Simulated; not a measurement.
# TaSO: the cost of one run

Program: an electronic-structure code. Level of theory: DFT PBE+D3(BJ), scalar-relativistic, plane waves, PAW. These are calculated values, not measurements.

## Step 1: The structure to begin with

Symmetry: P3m1, No. 156, trigonal system. The conventional cell has a = 3.043 Å, b = 3.043 Å, c = 5.324 Å, α = 90.00°, β = 90.00°, γ = 120.00°. Ta (site symmetry 3m) has 3 S at 2.20 Å and 3 O at 2.20 Å as nearest neighbours. S (site symmetry 3m) has 3 Ta at 2.20 Å as nearest neighbours. O (site symmetry 3m) has 3 Ta at 2.20 Å as nearest neighbours.

As a file:

```
Ta S O
1.0
     3.04349    0.00000    0.00000
    -1.52175    2.63574    0.00000
     0.00000    0.00000    5.32384
Ta S O
1 1 1
Direct
  0.00000 0.00000 0.00000
  0.33333 0.66667 0.25000
  0.66667 0.33333 0.75000
```

The cell was made up by rule, so the compound may not exist in this form.

(A quick probe on a coarse mesh, which set the mesh and smearing, is not shown.)

## Step 3: A loose first relaxation

The input, input.yaml:

```yaml
crystal:
  lattice:
    - [3.0434916627, 0.0, 0.0]
    - [-1.5217458313, 2.6357410961, 0.0]
    - [0.0, 0.0, 5.3238357771]
  atoms:
    - { symbol: Ta, position: [0.0, 0.0, 0.0] }
    - { symbol: S, position: [0.3333333333, 0.6666666667, 0.25] }
    - { symbol: O, position: [0.6666666667, 0.3333333333, 0.75] }
basis:
  ecutwfc: 420
kpoints:
  mp_grid: { grid: [9, 9, 4] }
hamiltonian:
  xc: pbe
  dispersion: d3bj
scf:
  occupations: { method: gaussian, width: 0.1 }
output:
  forces: true
  stress: true
  eigenvalues: true
relax:
  adjacent_minimum: "off"
  f_tol: 0.05
  max_steps: 80
  cell: { stress_tol: 0.5 }
```

What time and memory should one allow on 1 thread of an Arm CPU, shared host?

About 17 s, with a peak of 0.35 GiB.
